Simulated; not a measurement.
# Ti2CN: random occupations of a lattice

This session takes Ti2CN and sets out to place the elements on a lattice in several ways and compare the relaxed cells.

All numbers below are computed with an electronic-structure code (DFT PBE, scalar-relativistic, plane waves, PAW).

### Step 1. The structure to begin with

The cell holds 16 atoms (C4N4Ti8): a = 6.283 Å, b = 6.283 Å, c = 6.283 Å, α = 60.00°, β = 60.00°, γ = 60.00°.

The sites of an ideal rock salt lattice, at a guessed lattice constant, take 8 Ti; 4 C, 4 N (sublattices apart by semicolons), with a shake of 0.02 Å. Warren-Cowley parameters of the first shell (negative: unlike neighbours preferred): C-N +0.00. In a cell this small the draw can fall short of the order aimed at.

Structure file:

```
CELL_PARAMETERS angstrom
-4.44310 4.44310 0.00000
-4.44310 0.00000 4.44310
0.00000 4.44310 4.44310
ATOMIC_POSITIONS crystal
C 0.75350 0.74918 0.74464
C 0.24728 0.75898 0.74842
C 0.24871 0.24327 0.75925
C 0.24980 0.75054 0.24794
N 0.74976 0.25011 0.75747
N 0.74680 0.75011 0.24487
N 0.74918 0.25002 0.24280
N 0.25367 0.25223 0.25061
Ti 0.00283 0.99726 0.99820
Ti 0.50310 0.00586 0.00086
Ti 0.99839 0.50039 0.00093
Ti 0.99533 0.99752 0.50716
Ti 0.49500 0.49820 0.00638
Ti 0.50749 0.00190 0.49001
Ti 0.00014 0.50028 0.50060
Ti 0.50382 0.49373 0.49696
```

### Step 2. Relaxation without symmetry, coarse mesh

A cheap relaxation: coarse mesh, no symmetry, loose thresholds.

input.yaml reads:

```yaml
crystal:
  lattice:
    - [-4.4431, 4.4431, 0.0]
    - [-4.4431, 0.0, 4.4431]
    - [0.0, 4.4431, 4.4431]
  atoms:
    - { symbol: C, position: [0.7535029785, 0.7491778758, 0.744639594] }
    - { symbol: C, position: [0.2472788196, 0.7589768201, 0.7484169006] }
    - { symbol: C, position: [0.248713919, 0.2432698669, 0.7592484274] }
    - { symbol: C, position: [0.2497963429, 0.7505391524, 0.2479436669] }
    - { symbol: "N", position: [0.7497595802, 0.2501074911, 0.757472069] }
    - { symbol: "N", position: [0.7467970976, 0.7501059484, 0.2448673473] }
    - { symbol: "N", position: [0.749176116, 0.2500248815, 0.2428016863] }
    - { symbol: "N", position: [0.2536675671, 0.2522261297, 0.2506148178] }
    - { symbol: Ti, position: [0.0028348857, 0.9972587629, 0.9982014839] }
    - { symbol: Ti, position: [0.503103843, 0.0058594213, 0.0008616508] }
    - { symbol: Ti, position: [0.9983870839, 0.5003914873, 0.0009313901] }
    - { symbol: Ti, position: [0.9953307616, 0.9975177956, 0.5071632359] }
    - { symbol: Ti, position: [0.4949958221, 0.4982032457, 0.0063766217] }
    - { symbol: Ti, position: [0.5074873125, 0.0018995704, 0.4900139966] }
    - { symbol: Ti, position: [0.0001420825, 0.5002849884, 0.5006035204] }
    - { symbol: Ti, position: [0.5038178633, 0.493733064, 0.4969636191] }
  symmetry: { detect: false }
basis:
  ecutwfc: 420
kpoints:
  mp_grid: { grid: [3, 3, 3], shift: [0.0, 0.0, 0.0] }
hamiltonian:
  xc: pbe
scf:
  occupations: { method: gaussian, width: 0.1 }
  lower_state_search: "off"
output:
  forces: true
  stress: true
  eigenvalues: true
relax:
  adjacent_minimum: "off"
  f_tol: 0.04
  max_steps: 50
  cell: { stress_tol: 0.3 }
```

Command:

```bash
dft run input.yaml --threads 4 --pin off --max-ram 9216MiB --backend cpu --events-out ev --progress --plain --runs-dir out
```

The program printed, shortened:

```text
Warning: RAYON_NUM_THREADS=4 ignored (pool sized by the plan → 4); use --threads N
[...]
Pseudopotentials: kind: paw
Pseudopotential: C, paw, valence charge 4, recommended cutoff 420 eV (normal), C.paw
Pseudopotential: N, paw, valence charge 5, recommended cutoff 420 eV (normal), N.paw
Pseudopotential: Ti, paw, valence charge 12, recommended cutoff 420 eV (normal), Ti.paw
Functional definition: PBE
[...]
Crystal: 16 atoms, lattice volume = 175.424 Å³
Basis set: ecut = 420 eV, 3479 PW (Γ), exchange–correlation on 90×90×90 points (8 copies of the dense FFT grid, shifted against one another)
Bands: 82, of which v1, the nominal top of the filled ones, is band 66 counted from 1 (65 counted from 0)
Symmetry: 1 space group operations
[...]
relax step   3: F+E_penalty+E_count = -22558.09850875 eV  Δ(F+E_penalty+E_count) = -6.066e-2 eV  max|allowed force component| = 1.520e-1 eV/Å  Δτ_max = 0.0464 Å  P = +0.213 GPa  Ω = 157.929 Å³  energy of the carried Pulay correction = +3.786e-2 eV  (6 SCF iters, dr2 threshold 1.60e-6 eV, accepted)
[...]
relax step   4: F+E_penalty+E_count = -22558.10894176 eV  Δ(F+E_penalty+E_count) = -1.043e-2 eV  max|allowed force component| = 3.339e-3 eV/Å  Δτ_max = 0.0168 Å  P = -0.002 GPa  Ω = 158.050 Å³  energy of the carried Pulay correction = +3.758e-2 eV  (6 SCF iters, dr2 threshold 1.44e-6 eV, accepted)
[...]
SCF iter   3: F=—  HF=-22558.083933 eV  |F-HF|=—  |Δ(HF+E_count)|=   1.59e-4  Δρ=4.24e-5  dr2=3.84e-7  ethr=6.52e-9  ⟨swp⟩=2.0  Hψ=1615  notcnv=0
```

### Step 3. More of the same log: elements placed on the rock salt lattice at random

The log, continued:

```text
iter 4 did not close the SCF: its close was put off for the readings that it lacked (scf_convergence_deferred on its scf_iter line)
SCF iter   4: F=-22558.083934 eV  HF=-22558.083934 eV  |F-HF|=2.45e-9  |Δ(HF+E_count)|=   9.68e-7  Δρ=2.53e-6  dr2=5.36e-9  ethr=2.91e-10  ⟨swp⟩=2.0  Hψ=1632  notcnv=0
iter 5 did not close the SCF: its close was put off for the readings that it lacked (scf_convergence_deferred on its scf_iter line)
SCF iter   5: F=-22558.083934 eV  HF=-22558.083934 eV  |F-HF|=5.82e-10  |Δ(HF+E_count)|=   4.52e-9  Δρ=7.60e-7  dr2=1.04e-9  ethr=4.06e-12  ⟨swp⟩=2.7  Hψ=2103  notcnv=0
SCF iter   6: F=-22558.083934 eV  HF=-22558.083934 eV  |F-HF|=4.37e-11  |Δ(HF+E_count)|=  8.73e-11  Δρ=1.89e-7  dr2=8.02e-11  ethr=1.00e-12  ⟨swp⟩=2.4  Hψ=3298  notcnv=0
SCF 5 converged in 6 iterations: F = -22558.083934 eV  dr2 = 8.02e-11
relax step   5: F+E_penalty+E_count = -22558.08393399 eV  Δ(F+E_penalty+E_count) = +2.501e-2 eV  max|allowed force component| = 3.128e-3 eV/Å  Δτ_max = 0.0000 Å  P = -0.206 GPa  Ω = 158.050 Å³  stress off target by 2.15e-1 GPa  SCF on the basis re-selected at this cell (its energy is not comparable with the rows above)  (6 SCF iters)
basis re-selected at this cell: Δ(F+E_penalty+E_count) = +2.501e-2 eV, ΔP = -0.204 GPa vs the last step (what re-selecting the basis moved, of the pressure what is left beyond the Pulay correction that the steps carried, after the strain that the cell walked since its last selection, with what the two solves' SCF thresholds leave and, on support functions, any second-order correction that the steps lacked; it is no measure of the basis error at this ecutwfc). This SCF's stress stands 2.15e-1 GPa from its target on what of the cell is left free (relax.cell.stress_tol is 3.00e-1 GPa) and its largest allowed force component is 3.13e-3 eV/Å (relax.f_tol is 4.00e-2 eV/Å): within both
SCF converged after 6 iterations
Free energy (F): -22558.083934 eV
Harris-Foulkes:  -22558.083934 eV  (|F-HF|=4.37e-11)
Internal energy: -22558.030463 eV  (E = F + TS)
E sigma→0 (E₀):  -22558.057198 eV
Entropy (-TS):   -0.053471 eV (-3.342 meV/atom)
Fermi energy:    15.846988 eV
--- Per-component energies (eV) ---
  E_band       = -828.677793
  E_kinetic    = 3074.049330
  E_local      = -6283.407430  (includes V_loc(G=0)·N_el)
  E_nonlocal   = 330.686473
  E_hartree    = 2523.021094
  E_xc         = -1229.305019
  E_vxc        = -1542.690632  (∫ρ·V_xc dr)
  E_paw        = -9275.616623  (= ΣΔE_a)
  E_vpaw       = -1453.359151  (= ΣTr[D̂ρ^β])
  E_aug_tail   = 0.001278  (compensation charges beyond the density's cutoff)
  E_ewald      = -11697.459567
  E_smearing   = -0.053471  (= −TS)
  E_closure    = 0.000000  (closes the sum)
  Σ components = -22558.083934   (vs F -22558.083934, Δ=0.00e0)
--- Forces (eV/Å), atoms counted from 1 ---
  atom   1  C     -0.00075421     0.00095704     0.00023614
  atom   2  C      0.00142294     0.00110591     0.00165886
  atom   3  C     -0.00013539    -0.00118127     0.00119448
  atom   4  C      0.00064079     0.00065253    -0.00030631
  atom   5  N      0.00025687     0.00066869    -0.00133236
  atom   6  N     -0.00003666     0.00038398     0.00245406
  atom   7  N      0.00029265     0.00136278     0.00196448
  atom   8  N      0.00048019     0.00082792    -0.00034890
  atom   9  Ti    -0.00168370    -0.00219937     0.00016284
  atom  10  Ti     0.00144257    -0.00166777    -0.00205119
  atom  11  Ti    -0.00187195     0.00019963    -0.00127347
  atom  12  Ti     0.00167314     0.00021853    -0.00312764
  atom  13  Ti    -0.00024195     0.00132754    -0.00194357
  atom  14  Ti     0.00236260    -0.00030581     0.00190892
  atom  15  Ti    -0.00233131    -0.00092565     0.00016543
  atom  16  Ti    -0.00151636    -0.00142438     0.00063817
  max |Σ_I F_I| component: 3.05e-7 eV/Å
--- Stress (GPa, compression-positive) ---
       -0.208363       0.003348       0.004408
        0.003348      -0.208921      -0.005384
        0.004408      -0.005384      -0.199407
  P = ⅓ Tr σ = -0.2056 GPa (-2.056 kbar)
--- Band table (eV; the first three rows and the last of 14) ---
  k-point 0: bands = ["-41.4508", "-41.3682", "-41.3681", "-41.3680", "-41.3678", "-41.3411", "-41.3410", "-41.3408", "-18.0188", "-18.0142", "-18.0141", "-18.0141", "-17.9381", "-17.9330", "-17.9330", "-17.6447", "-17.6446", "-17.6445", "-17.6412", "-17.6411", "-17.6411", "-17.5131", "-17.5131", "-17.5129", "-17.5093", "-17.5093", "-17.5090", "-17.5089", "-17.5089", "-17.4597", "-17.4597", "-17.4597", "0.1618", "1.2351", "1.2351", "1.2351", "5.0372", "5.8508", "5.8510", "5.8510", "8.7843", "8.8629", "8.8629", "8.8629", "10.7883", "10.7885", "11.3606", "11.4797", "11.4798", "11.4801", "11.5027", "11.5030", "11.5030", "12.1362", "12.1365", "13.4741", "13.4784", "13.4785", "14.2679", "14.2682", "14.2685", "14.3895", "14.3900", "14.3901", "15.6463", "15.6466", "15.6468", "15.8302", "15.8306", "15.8308", "16.9262", "16.9264", "17.9423", "17.9424", "17.9424", "18.0708", "18.0710", "18.0842", "18.0845", "18.0847", "18.0888", "18.0889"]
  k-point 1: bands = ["-41.4303", "-41.3888", "-41.3616", "-41.3613", "-41.3611", "-41.3478", "-41.3477", "-41.3476", "-17.9539", "-17.9502", "-17.9501", "-17.8943", "-17.8888", "-17.8887", "-17.8804", "-17.6795", "-17.6766", "-17.6764", "-17.6114", "-17.6113", "-17.6084", "-17.6040", "-17.5920", "-17.5893", "-17.5891", "-17.5448", "-17.5447", "-17.5422", "-17.4979", "-17.4979", "-17.4724", "-17.4724", "0.4591", "1.1080", "1.2631", "1.2631", "4.7136", "5.4387", "5.7351", "5.7352", "9.4637", "9.5982", "9.5983", "10.2910", "10.6661", "10.6663", "11.1649", "11.3621", "11.3622", "11.4013", "11.7937", "11.8768", "11.8772", "12.3537", "12.3540", "12.3700", "12.5178", "12.5181", "13.3197", "13.4654", "13.4658", "13.6205", "13.9090", "13.9094", "15.4578", "15.4782", "15.4785", "16.4021", "16.4025", "16.8955", "17.1995", "17.1996", "17.2493", "17.4546", "17.4548", "18.0507", "18.1936", "18.1937", "18.1997", "18.4710", "18.4710", "18.4730"]
  k-point 2: bands = ["-41.4303", "-41.3888", "-41.3615", "-41.3614", "-41.3612", "-41.3479", "-41.3477", "-41.3475", "-17.9540", "-17.9502", "-17.9501", "-17.8943", "-17.8888", "-17.8887", "-17.8804", "-17.6794", "-17.6766", "-17.6765", "-17.6114", "-17.6113", "-17.6084", "-17.6040", "-17.5919", "-17.5893", "-17.5892", "-17.5447", "-17.5446", "-17.5423", "-17.4979", "-17.4979", "-17.4724", "-17.4724", "0.4591", "1.1080", "1.2631", "1.2631", "4.7137", "5.4386", "5.7350", "5.7352", "9.4637", "9.5982", "9.5983", "10.2910", "10.6661", "10.6663", "11.1650", "11.3621", "11.3623", "11.4013", "11.7935", "11.8770", "11.8772", "12.3538", "12.3539", "12.3701", "12.5178", "12.5180", "13.3197", "13.4653", "13.4657", "13.6207", "13.9088", "13.9094", "15.4579", "15.4782", "15.4785", "16.4021", "16.4024", "16.8954", "17.1994", "17.1997", "17.2497", "17.4545", "17.4549", "18.0508", "18.1937", "18.1938", "18.1996", "18.4710", "18.4710", "18.4730"]
  k-point 13: bands = ["-41.4029", "-41.3891", "-41.3888", "-41.3614", "-41.3614", "-41.3477", "-41.3476", "-41.3475", "-17.8737", "-17.8711", "-17.8584", "-17.8541", "-17.8222", "-17.7973", "-17.7935", "-17.7918", "-17.7342", "-17.7225", "-17.7194", "-17.6641", "-17.6637", "-17.5938", "-17.5931", "-17.5676", "-17.5641", "-17.5604", "-17.5576", "-17.5425", "-17.5395", "-17.5393", "-17.5376", "-17.4753", "0.7382", "0.9521", "1.2483", "1.2726", "4.7643", "5.1317", "5.7200", "5.7407", "9.9998", "10.3204", "10.3286", "10.3462", "10.6318", "10.6927", "10.6936", "11.1855", "11.3176", "11.5756", "11.5825", "11.8657", "11.9968", "12.0037", "12.3029", "12.3446", "12.4652", "12.6317", "12.8108", "12.8587", "12.9779", "13.2343", "13.3408", "13.5785", "15.8146", "15.8599", "16.5017", "16.5038", "16.5699", "17.1204", "17.5393", "17.5458", "17.5546", "17.6656", "17.7144", "17.7705", "17.7710", "17.9491", "18.0341", "18.2919", "18.3116", "18.3997"]
--- Relaxed structure (4 steps of the walk, 4 accepted, 1 SCFs on fresh bases) ---
  F+E_penalty+E_count = -22558.08393399 eV   max|allowed force component| = 3.128e-3 eV/Å   (the final SCF, on the basis selected at the relaxed cell)
  cell:  # Å, volume = 158.0498 Å³
    - [-4.291333082152309, 4.291422173825372, 0.00013653954291663147]
    - [-4.291347926267559, 0.00012169542766667207, 4.291275108276259]
    - [-0.00010943537663876592, 4.291449277991649, 4.2912873683272865]
  atoms:
    - { symbol: C, position: [0.7502878952572156, 0.7499823711745475, 0.749814016249936] }
    - { symbol: C, position: [0.2503127087777953, 0.7499831343131684, 0.7497824671696017] }
    - { symbol: C, position: [0.25032078951382086, 0.24994483360929642, 0.749823054498135] }
    - { symbol: C, position: [0.2502917143003957, 0.7499862502219927, 0.24982530879156067] }
    - { symbol: N, position: [0.7502838780832362, 0.2499947769866923, 0.7498238310731293] }
    - { symbol: N, position: [0.7503239774822824, 0.7499457973582592, 0.24979572269517408] }
    - { symbol: N, position: [0.7503058791536908, 0.24997109960195807, 0.24978390279169146] }
    - { symbol: N, position: [0.2502897793179347, 0.24999485337853392, 0.2498103803828125] }
    - { symbol: Ti, position: [0.002827996413734657, 0.9990971540817098, 0.9990182583576093] }
    - { symbol: Ti, position: [0.4994686586438943, -0.0008357283910401073, -0.0009986298169262675] }
    - { symbol: Ti, position: [1.001090122093707, 0.5008098687721083, -0.002664448613091508] }
    - { symbol: Ti, position: [1.0011293058296626, 0.9975030976810987, 0.5006731776928418] }
    - { symbol: Ti, position: [0.49942071232561913, 0.5025167534316692, -0.0010152721413271837] }
    - { symbol: Ti, position: [0.49952605443089376, -0.0008675655441092722, 0.502283813777872] }
    - { symbol: Ti, position: [0.0011277096529594965, 0.5007656027505347, 0.5006950484727812] }
    - { symbol: Ti, position: [0.4977848942231561, 0.5007842020735815, 0.5006693964182012] }
```

Wall time 21 s (4 threads of Intel Xeon 6975P-C (Granite Rapids), shared host); peak memory 0.76 GiB.

The steps of the relaxation:

```
step  energy from step 1 (eV/cell)  largest force component (eV/Å)  pressure (GPa)  volume (Å³)
   1                        0.0000                          0.7953          -22.17       175.42
   2                       -1.5136                          0.5975            1.98       157.08
   3                       -1.5743                          0.1520            0.21       157.93
   4                       -1.5847                          0.0033            0.00       158.05
   5                       -1.5597                          0.0031           -0.21       158.05
```

Step 1 is the start. Step 5 repeats the geometry before on a plane-wave basis chosen anew for that cell, so the energy can jump there without any move; the table keeps such jumps.

| input's cell | before | after | change |
| --- | --- | --- | --- |
| a (Å) | 6.283 | 6.069 | -3.4 % |
| b (Å) | 6.283 | 6.069 | -3.4 % |
| c (Å) | 6.283 | 6.069 | -3.4 % |
| volume (Å³/atom) | 10.96 | 9.88 | -9.9 % |

Largest move: Ti14, 0.06 Å, apart from the change of the cell.

[end of part 1 of 3]
